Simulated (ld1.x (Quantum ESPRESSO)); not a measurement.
# A PAW potential for Pm, from input to tests, part 2 of 2

Task: generate the file, and judge it by its errors in other configurations, its logarithmic derivatives, its ghosts and its cutoff.

ld1.x (Quantum ESPRESSO) 7.5; LDA (PW92), scalar-relativistic. Earlier steps stand in the parts before.

### 3 Configuration tests

File Pm.test.in:

```
 &input
   title='Pm', zed=61., rel=1, dft='PW', iswitch=2,
   config='[Xe] 4f4.5 5d0.5 6s2 6p0'
 /
 &test
   file_pseudo='Pm.UPF', nconf=10,
   configts(1)='4f4.5 5s2 5p6 5d0.5 6s2 6p0',
   configts(2)='4f5 5s2 5p6 5d0 6s2 6p0',
   configts(3)='4f5 5s2 5p6 5d0 6s1 6p0',
   configts(4)='4f5 5s2 5p6 5d0 6s0 6p0',
   configts(5)='4f5 5s2 5p6 5d1 6s1 6p0',
   configts(6)='4f5 5s2 5p6 5d0 6s0 6p2',
   configts(7)='4f5 5s2 5p6 5d0 6s0 6p1',
   configts(8)='4f5 5s2 5p6 5d0 6s1.5 6p0',
   configts(9)='4f4.5 5s2 5p6 5d0.5 6s2 6p0', lsdts(9)=1,
   configts(10)='4f5 5s2 5p6 5d0 6s2 6p0', lsdts(10)=1
 /
```

Command:

```bash
$ ld1.x < Pm.test.in > Pm.test.out
```

Pm.test.out, the pseudopotential blocks:

```text
     ---------------------- Testing the pseudopotential ----------------------

     Pm
     scalar relativistic calculation

     atomic number is 61.00   valence charge is 15.00
     dft =SLA  PW   NOGX NOGC   lsd =0 sic =0 latt =0  beta=0.20 tr2=1.0E-14
     mesh =1259 r(mesh) = 100.89962 xmin = -7.00 dx = 0.01250

     n l     nl             e AE (Ry)        e PS (Ry)    De AE-PS (Ry)
     4 3     4F   1( 4.50)       -0.35778       -0.35773       -0.00004
     1 0     5S   1( 2.00)       -3.20756       -3.20755       -0.00001
     2 1     5P   1( 6.00)       -1.77019       -1.77016       -0.00003
     3 2     5D   1( 0.50)       -0.18092       -0.18090       -0.00002
     2 0     6S   1( 2.00)       -0.28613       -0.28613        0.00000
     3 1     6P   1( 0.00)       -0.09888       -0.09887       -0.00001

     eps = 2.5E-15  iter =  9

     Etot =  -20026.979947 Ry,  -10013.489974 Ha, -272480.943343 eV
     Etotps =  -554.656496 Ry,    -277.328248 Ha,   -7546.486068 eV

     Ekin =     264.971567 Ry,     132.485784 Ha,    3605.121830 eV
     Encl =    -498.658674 Ry,    -249.329337 Ha,   -6784.596890 eV
     Ehrt =     121.816255 Ry,      60.908128 Ha,    1657.394589 eV
     Ecxc =    -442.785644 Ry,    -221.392822 Ha,   -6024.405597 eV
     (Ecc =     -93.793100 Ry,     -46.896550 Ha,   -1276.120135 eV)

     ---------------------- End of pseudopotential test ----------------------

     ---------------------- Testing the pseudopotential ----------------------

     Pm
     [...]
     n l     nl             e AE (Ry)        e PS (Ry)    De AE-PS (Ry)
     4 3     4F   1( 5.00)       -0.17237       -0.16918       -0.00319
     1 0     5S   1( 2.00)       -3.08627       -3.08901        0.00274
     2 1     5P   1( 6.00)       -1.67248       -1.67396        0.00148
     3 2     5D   1( 0.00)       -0.14317       -0.14298       -0.00019
     2 0     6S   1( 2.00)       -0.27034       -0.27080        0.00047
     3 1     6P   1( 0.00)       -0.09306       -0.09249       -0.00056

     eps = 7.2E-15  iter = 23

     Etot =  -20027.031675 Ry,  -10013.515838 Ha, -272481.647137 eV
     Etotps =  -554.706118 Ry,    -277.353059 Ha,   -7547.161215 eV
     dEtot_ae =      -0.051728 Ry
     dEtot_ps =      -0.049622 Ry,   Delta E=      -0.002106 Ry

     [...]
     ---------------------- End of pseudopotential test ----------------------

     ---------------------- Testing the pseudopotential ----------------------

     Pm
     [...]
     n l     nl             e AE (Ry)        e PS (Ry)    De AE-PS (Ry)
     4 3     4F   1( 5.00)       -0.61925       -0.61541       -0.00383
     1 0     5S   1( 2.00)       -3.53805       -3.54062        0.00257
     2 1     5P   1( 6.00)       -2.12259       -2.12460        0.00201
     3 2     5D   1( 0.00)       -0.55056       -0.55115        0.00059
     2 0     6S   1( 1.00)       -0.62951       -0.63009        0.00059
     3 1     6P   1( 0.00)       -0.39792       -0.39773       -0.00019

     eps = 7.4E-15  iter = 22

     Etot =  -20026.585585 Ry,  -10013.292792 Ha, -272475.577768 eV
     Etotps =  -554.259303 Ry,    -277.129651 Ha,   -7541.081985 eV
     dEtot_ae =       0.394362 Ry
     dEtot_ps =       0.397193 Ry,   Delta E=      -0.002830 Ry

     [...]
     ---------------------- End of pseudopotential test ----------------------

     ---------------------- Testing the pseudopotential ----------------------

     Pm
     [...]
     n l     nl             e AE (Ry)        e PS (Ry)    De AE-PS (Ry)
     4 3     4F   1( 5.00)       -1.13763       -1.13183       -0.00580  !
     1 0     5S   1( 2.00)       -4.06258       -4.06433        0.00175
     2 1     5P   1( 6.00)       -2.64257       -2.64439        0.00182
     3 2     5D   1( 0.00)       -1.01088       -1.01196        0.00108
     2 0     6S   1( 0.00)       -0.99959       -0.99970        0.00011
     3 1     6P   1( 0.00)       -0.70479       -0.70549        0.00070

     eps = 2.4E-15  iter = 14

     Etot =  -20025.766883 Ry,  -10012.883442 Ha, -272464.438765 eV
     Etotps =  -553.439982 Ry,    -276.719991 Ha,   -7529.934555 eV
     dEtot_ae =       1.213064 Ry
     dEtot_ps =       1.216514 Ry,   Delta E=      -0.003450 Ry

     [...]
     ---------------------- End of pseudopotential test ----------------------

     ---------------------- Testing the pseudopotential ----------------------

     Pm
     [...]
     n l     nl             e AE (Ry)        e PS (Ry)    De AE-PS (Ry)
     4 3     4F   1( 5.00)       -0.09410       -0.09129       -0.00281
     1 0     5S   1( 2.00)       -3.00102       -3.00298        0.00196
     2 1     5P   1( 6.00)       -1.59197       -1.59367        0.00170
     3 2     5D   1( 1.00)       -0.09809       -0.09853        0.00044
     2 0     6S   1( 1.00)       -0.24320       -0.24334        0.00014
     3 1     6P   1( 0.00)       -0.08126       -0.08126        0.00000

     eps = 4.8E-15  iter = 26

     Etot =  -20026.894689 Ry,  -10013.447345 Ha, -272479.783350 eV
     Etotps =  -554.569000 Ry,    -277.284500 Ha,   -7545.295626 eV
     dEtot_ae =       0.085258 Ry
     dEtot_ps =       0.087496 Ry,   Delta E=      -0.002238 Ry

     [...]
     ---------------------- End of pseudopotential test ----------------------

     ---------------------- Testing the pseudopotential ----------------------

     Pm
     [...]
     n l     nl             e AE (Ry)        e PS (Ry)    De AE-PS (Ry)
     4 3     4F   1( 5.00)       -0.34782       -0.34153       -0.00630  !
     1 0     5S   1( 2.00)       -3.26769       -3.26865        0.00096
     2 1     5P   1( 6.00)       -1.85110       -1.85218        0.00108
     3 2     5D   1( 0.00)       -0.27835       -0.27879        0.00044
     2 0     6S   1( 0.00)       -0.36778       -0.36720       -0.00058
     3 1     6P   1( 2.00)       -0.16793       -0.16802        0.00009

     eps = 7.5E-15  iter = 23

     Etot =  -20026.655185 Ry,  -10013.327593 Ha, -272476.524730 eV
     Etotps =  -554.329234 Ry,    -277.164617 Ha,   -7542.033444 eV
     dEtot_ae =       0.324762 Ry
     dEtot_ps =       0.327262 Ry,   Delta E=      -0.002500 Ry

     [...]
     ---------------------- End of pseudopotential test ----------------------

     ---------------------- Testing the pseudopotential ----------------------

     Pm
     [...]
     n l     nl             e AE (Ry)        e PS (Ry)    De AE-PS (Ry)
     4 3     4F   1( 5.00)       -0.70492       -0.69886       -0.00606  !
     1 0     5S   1( 2.00)       -3.62639       -3.62768        0.00129
     2 1     5P   1( 6.00)       -2.20889       -2.21031        0.00142
     3 2     5D   1( 0.00)       -0.61724       -0.61796        0.00073
     2 0     6S   1( 0.00)       -0.67795       -0.67756       -0.00039
     3 1     6P   1( 1.00)       -0.44329       -0.44360        0.00031

     eps = 3.3E-16  iter = 18

     Etot =  -20026.353033 Ry,  -10013.176516 Ha, -272472.413738 eV
     Etotps =  -554.026782 Ry,    -277.013391 Ha,   -7537.918374 eV
     dEtot_ae =       0.626914 Ry
     dEtot_ps =       0.629714 Ry,   Delta E=      -0.002800 Ry

     [...]
     ---------------------- End of pseudopotential test ----------------------

     ---------------------- Testing the pseudopotential ----------------------

     Pm
     [...]
     n l     nl             e AE (Ry)        e PS (Ry)    De AE-PS (Ry)
     4 3     4F   1( 5.00)       -0.38535       -0.38195       -0.00340
     1 0     5S   1( 2.00)       -3.30160       -3.30432        0.00272
     2 1     5P   1( 6.00)       -1.88728       -1.88907        0.00178
     3 2     5D   1( 0.00)       -0.33795       -0.33814        0.00019
     2 0     6S   1( 1.50)       -0.44442       -0.44502        0.00059
     3 1     6P   1( 0.00)       -0.23944       -0.23899       -0.00045

     eps = 4.4E-15  iter = 23

     Etot =  -20026.853606 Ry,  -10013.426803 Ha, -272479.224382 eV
     Etotps =  -554.527714 Ry,    -277.263857 Ha,   -7544.733908 eV
     dEtot_ae =       0.126341 Ry
     dEtot_ps =       0.128781 Ry,   Delta E=      -0.002440 Ry

     [...]
     ---------------------- End of pseudopotential test ----------------------

     ---------------------- Testing the pseudopotential ----------------------

     Pm
     [...]
     n l     nl             e AE (Ry)        e PS (Ry)    De AE-PS (Ry)
     4 3     4F   1( 4.50)       -0.43407       -0.43237       -0.00171
     1 0     5S   1( 1.00)       -3.26383       -3.26490        0.00107
     2 1     5P   1( 3.00)       -1.81542       -1.81584        0.00041
     3 2     5D   1( 0.50)       -0.20103       -0.20107        0.00004
     2 0     6S   1( 1.00)       -0.29605       -0.29610        0.00005
     3 1     6P   1( 0.00)       -0.10351       -0.10350       -0.00001
     4 3     4F   2( 0.00)       -0.21434       -0.21215       -0.00218
     1 0     5S   2( 1.00)       -3.11107       -3.11129        0.00022
     2 1     5P   2( 3.00)       -1.69395       -1.69372       -0.00023
     3 2     5D   2( 0.00)       -0.15042       -0.15039       -0.00004
     2 0     6S   2( 1.00)       -0.27145       -0.27150        0.00004
     3 1     6P   2( 0.00)       -0.09247       -0.09233       -0.00014

     eps = 3.0E-15  iter = 25

     Etot =  -20027.234539 Ry,  -10013.617269 Ha, -272484.407237 eV
     Etotps =  -554.911540 Ry,    -277.455770 Ha,   -7549.956127 eV
     dEtot_ae =      -0.254591 Ry
     dEtot_ps =      -0.255045 Ry,   Delta E=       0.000453 Ry

     [...]
     ---------------------- End of pseudopotential test ----------------------

     ---------------------- Testing the pseudopotential ----------------------

     Pm
     [...]
     n l     nl             e AE (Ry)        e PS (Ry)    De AE-PS (Ry)
     4 3     4F   1( 5.00)       -0.24264       -0.23708       -0.00557  !
     1 0     5S   1( 1.00)       -3.14092       -3.14581        0.00488
     2 1     5P   1( 3.00)       -1.71507       -1.71736        0.00229
     3 2     5D   1( 0.00)       -0.15763       -0.15760       -0.00003
     2 0     6S   1( 1.00)       -0.27635       -0.27722        0.00087
     3 1     6P   1( 0.00)       -0.09572       -0.09513       -0.00058
     4 3     4F   2( 0.00)       -0.01895       -0.01395       -0.00500  !
     1 0     5S   2( 1.00)       -2.98215       -2.98453        0.00238
     2 1     5P   2( 3.00)       -1.59342       -1.59468        0.00126
     3 2     5D   2( 0.00)       -0.11983       -0.11954       -0.00029
     2 0     6S   2( 1.00)       -0.26051       -0.26068        0.00017
     3 1     6P   2( 0.00)       -0.08942       -0.08872       -0.00071

     eps = 4.5E-15  iter = 24

     Etot =  -20027.314636 Ry,  -10013.657318 Ha, -272485.497015 eV
     Etotps =  -554.988372 Ry,    -277.494186 Ha,   -7551.001470 eV
     dEtot_ae =      -0.334689 Ry
     dEtot_ps =      -0.331876 Ry,   Delta E=      -0.002813 Ry

     [...]
     ---------------------- End of pseudopotential test ----------------------
```

The tests as a table, with energies relative to 4f4.5 5s2 5p6 5d0.5 6s2 6p0. Spin-polarised rows fill open shells by Hund's rule and count from the unpolarised reference.

```csv
valence configuration,charge,ΔE all-electron (eV),error AE − PS (meV)
4f5 5s2 5p6 5d0 6s2 6p0,0,-0.704,-29
4f5 5s2 5p6 5d0 6s1 6p0,+1,5.366,-39
4f5 5s2 5p6 5d0 6s0 6p0,+2,16.505,-47
4f5 5s2 5p6 5d1 6s1 6p0,0,1.160,-30
4f5 5s2 5p6 5d0 6s0 6p2,0,4.419,-34
4f5 5s2 5p6 5d0 6s0 6p1,+1,8.530,-38
4f5 5s2 5p6 5d0 6s1.5 6p0,+0.5,1.719,-33
4f4.5 5s2 5p6 5d0.5 6s2 6p0 (spin-polarised),0,-3.464,+6.2
4f5 5s2 5p6 5d0 6s2 6p0 (spin-polarised),0,-4.554,-38
```

### 4 Logarithmic derivatives

Taken from the files of the generation run. The phase is arctan(r·u′/u) with u = r·R, unwrapped, with energies in Ry. A pole is an energy at which the radial function vanishes at the test radius. The pseudo phase is shifted by a multiple of π to meet the all-electron one at the reference energy. Levels narrower than the energy grid can be missing from the poles. Left out: s, where the overlap operator is not positive , so their phases aren't trusted. The last column is the largest difference on the grid between −1 and +1 Ry.

| channel | radius (bohr) | reference (Ry) | poles AE | poles PS | window around the reference with phases within 0.05 rad (Ry) | largest difference near zero (rad) |
| --- | --- | --- | --- | --- | --- | --- |
| p | 2.74 | -0.10 | -1.44 | -1.44 | below 1.5 | 0.006 |
| d | 2.74 | -0.18 | 0.97 | 0.97 | below 3.5 | 0.001 |
| f | 2.74 | -0.36 | -0.29, 4.00 | -0.29, 4.03 | the whole range | 0.000 |

Phases (rad) along the scan:

```
E (Ry)    p AE    p PS    d AE    d PS
 -5.00   1.385   1.385   1.401   1.400
 -4.48   1.369   1.370   1.390   1.389
 -3.96   1.348   1.349   1.377   1.376
 -3.44   1.316   1.317   1.360   1.359
 -2.92   1.257   1.258   1.339   1.338
 -2.40   1.087   1.088   1.308   1.307
 -1.88  -0.866  -0.865   1.261   1.260
 -1.36  -1.604  -1.604   1.175   1.175
 -0.84  -1.727  -1.727   0.964   0.963
 -0.32  -1.809  -1.809  -0.002  -0.002
  0.20  -1.904  -1.904  -1.236  -1.236
  0.72  -2.062  -2.060  -1.508  -1.508
  1.24  -2.437  -2.418  -1.623  -1.623
  1.76  -3.407  -3.328  -1.704  -1.704
  2.28  -4.156  -4.097  -1.789  -1.790
  2.80  -4.420  -4.380  -1.914  -1.919
  3.32  -4.540  -4.507  -2.183  -2.212
  3.84  -4.610  -4.578  -3.037  -3.188
  4.36  -4.657  -4.624  -4.062  -4.150
  4.88  -4.692  -4.657  -4.390  -4.433
```

### 5 Plane-wave convergence, by spherical Bessel functions

A separate test, outside the generator: the pseudo-atom's Hamiltonian at the reference potential is diagonalised in spherical Bessel functions j_l(qr) that vanish at 20 bohr, with q² up to the cutoff.

No cutoffs are read. The overlap operator is not positive in s (lowest eigenvalue -0.125), so the test is not defined there. The ghost test is not conclusive.

### 6 Results

The summary covers parts 1 to 2.

| quantity | value |
| --- | --- |
| cutoffs | not determined |
| bound ghosts | not determined |
| largest test error (AE − PS), unpolarised tests | -47 meV, for 4f5 5s2 5p6 5d0 6s0 6p0 |
| largest phase difference near zero energy, channels read | 0.006 rad |
| lowest eigenvalue of the overlap (Bessel basis) | -0.125 (s) |

What this shows: The overlap operator is not positive definite in s, so a plane-wave run would break down once the basis is large enough. The worst unpolarised test, 4f5 5s2 5p6 5d0 6s0 6p0, is off by 47 meV on 16.5 eV; by total energies transferability rates as fair. No cutoffs are read. Ghosts could not be judged. Near zero energy the phases of the channels with partial waves that could be evaluated agree within 0.006 rad. These are tests on the free atom; a crystal test is still owed.

Run time: the run behind this took 3 s of wall time on one thread of Arm Neoverse V2. The machine was shared with other jobs.
